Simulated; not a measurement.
Working through a geometry optimisation of CH9GePSi, SMILES [CH3][GeH]([SiH3])[PH2]

Program: the program's Python interface.

The cells in order, each with its output:

In [1]:
```python
import itertools

import dft as az
from ase import Atoms
from ase.data import atomic_numbers, covalent_radii
import numpy as np
import pandas as pd
```

In [2]:
```python
atoms = Atoms(["C", "Ge", "Si", "P", "H", "H", "H", "H", "H", "H", "H", "H", "H"], positions=[
    [-0.7985, 1.5789, -0.6706],
    [-0.5801, -0.277, -0.3641],
    [1.6585, -0.7117, -0.276],
    [-1.4722, -0.8435, 1.618],
    [-1.9322, 1.8318, -0.7466],
    [-0.3894, 2.221, 0.1428],
    [-0.3441, 1.9101, -1.6393],
    [-1.1761, -1.0752, -1.521],
    [2.2909, 0.0838, 0.8748],
    [2.3215, -0.3332, -1.5129],
    [1.8888, -2.1471, 0.0075],
    [-0.8534, -2.1318, 1.6998],
    [-0.5932, -0.1409, 2.4026],
])
geometry = az.Crystal.molecule_from_ase(atoms)
```

In [3]:
```python
base = (
    geometry.calculation()
    .basis(gaussian="def2-SVP")  # atom-centred Gaussian functions
    .functional("b3lyp", dispersion="d3bj")
)
symbols = [site.symbol for site in geometry.cartesian_sites]
start = np.array([site.position_ang for site in geometry.cartesian_sites], dtype=float)
def progress(event):
    if event["event"] == "relax_step":
        row = event["data"]
        print(f"step {row['step']:3d}  E = {row['lagrangian_ev']:.6f} eV  largest force component {row['allowed_force_max_ev_ang']:.4f} eV/A")
```

In [4]:
```python
rep = base.relax(force_tolerance=0.01).session().plan().execute(on_event=progress).report
end = np.array(rep["positions_ang"])
```
```text
step   1  E = -74858.012804 eV  largest force component 2.3198 eV/A
step   2  E = -74858.359446 eV  largest force component 0.9112 eV/A
step   3  E = -74858.412132 eV  largest force component 0.2723 eV/A
step   4  E = -74858.425067 eV  largest force component 0.1246 eV/A
step   5  E = -74858.425984 eV  largest force component 0.0103 eV/A
step   6  E = -74858.426088 eV  largest force component 0.0098 eV/A
step   7  E = -74858.426194 eV  largest force component 0.0098 eV/A
step   8  E = -74858.426245 eV  largest force component 0.0058 eV/A
```

In [5]:
```python
for key in ("converged", "free_energy_ev", "reference_energy_ev", "n_frozen", "n_occupied", "n_virtual"):
    print(f"{key:22s} {rep[key]}")
```
```text
converged              True
free_energy_ev         -74858.42653929238
reference_energy_ev    -74857.83471642641
n_frozen               0
n_occupied             [38, 38]
n_virtual              [89, 89]
```

In [6]:
```python
# pairs closer than 1.2 times the sum of covalent radii, before or after
radius = [covalent_radii[atomic_numbers[s]] for s in symbols]
span = lambda where, i, j: np.linalg.norm(where[i] - where[j])
bonded = [(i, j) for i, j in itertools.combinations(range(len(symbols)), 2) if min(span(start, i, j), span(end, i, j)) < 1.2 * (radius[i] + radius[j])]
print("pair        before    after (A)")
for i, j in bonded:
    print(f"{symbols[i]}{i}-{symbols[j]}{j}".ljust(10), f"{span(start, i, j):8.4f} {span(end, i, j):8.4f}")
```
```text
pair        before    after (A)
C0-Ge1       1.8937   1.9741
C0-H4        1.1640   1.1000
C0-H5        1.1141   1.1001
C0-H6        1.1201   1.1003
Ge1-Si2      2.2821   2.3941
Ge1-P3       2.2462   2.3567
Ge1-H7       1.5267   1.5486
Si2-H8       1.5353   1.4940
Si2-H9       1.4535   1.4946
Si2-H10      1.4811   1.4930
P3-H11       1.4315   1.4301
P3-H12       1.3718   1.4309
```

In [7]:
```python
charges = rep["charge_distribution"]
table = pd.DataFrame({"atom": symbols, "mulliken": charges["mulliken_charges_e"], "lowdin": charges["lowdin_charges_e"]})
print(table.round(3).to_string())
print("dipole (e A):", np.round(charges["dipole_moment_e_ang"], 4) + 0.0)
with open("ch9gepsi_opt.xyz", "w") as handle:
    handle.write(f"{len(symbols)}\nrelaxed CH9GePSi\n")
    handle.writelines(f"{s:2s} {x:11.6f} {y:11.6f} {z:11.6f}\n" for s, (x, y, z) in zip(symbols, end))
```
```text
   atom  mulliken  lowdin
0     C    -0.194  -0.056
1    Ge     0.156  -0.094
2    Si     0.253   0.260
3     P    -0.005   0.212
4     H     0.054   0.016
5     H     0.046   0.015
6     H     0.049   0.016
7     H    -0.069  -0.054
8     H    -0.083  -0.072
9     H    -0.081  -0.075
10    H    -0.079  -0.072
11    H    -0.021  -0.047
12    H    -0.024  -0.048
dipole (e A): [ 0.0959  0.1307 -0.0772]
```

`ch9gepsi_opt.xyz`, as written:
```text
13
relaxed CH9GePSi
C    -0.883861    1.660192   -0.695039
Ge   -0.543723   -0.258345   -0.378018
Si    1.798793   -0.742619   -0.278402
P    -1.606674   -0.840193    1.643298
H    -1.966667    1.853973   -0.697900
H    -0.417356    2.262819    0.098276
H    -0.464165    1.967405   -1.664594
H    -1.228492   -1.087954   -1.492060
H     2.404230    0.040154    0.840809
H     2.506401   -0.382871   -1.544829
H     2.007228   -2.196210   -0.008638
H    -0.966932   -2.115648    1.739542
H    -0.618282   -0.195502    2.452555
```

Reading the output:
- Total energies depend on the basis set; only differences at equal settings carry meaning.
- The end point is the stationary point reached from this start; no frequency run checks that it is a minimum, and the basis set is modest.
- The Löwdin charges here are taken after orthogonalising the functions within each atom; they differ from plain Löwdin charges, and their signs can be unphysical.
- Total less reference energy is the dispersion correction.
- b3lyp holds the VWN-RPA fit, as in Gaussian; the form of ORCA and Turbomole is b3lyp5.
- Hardware and time: 73 s on 1 thread of Arm Neoverse V1, with other jobs on the host, peak memory 0.45 GiB.
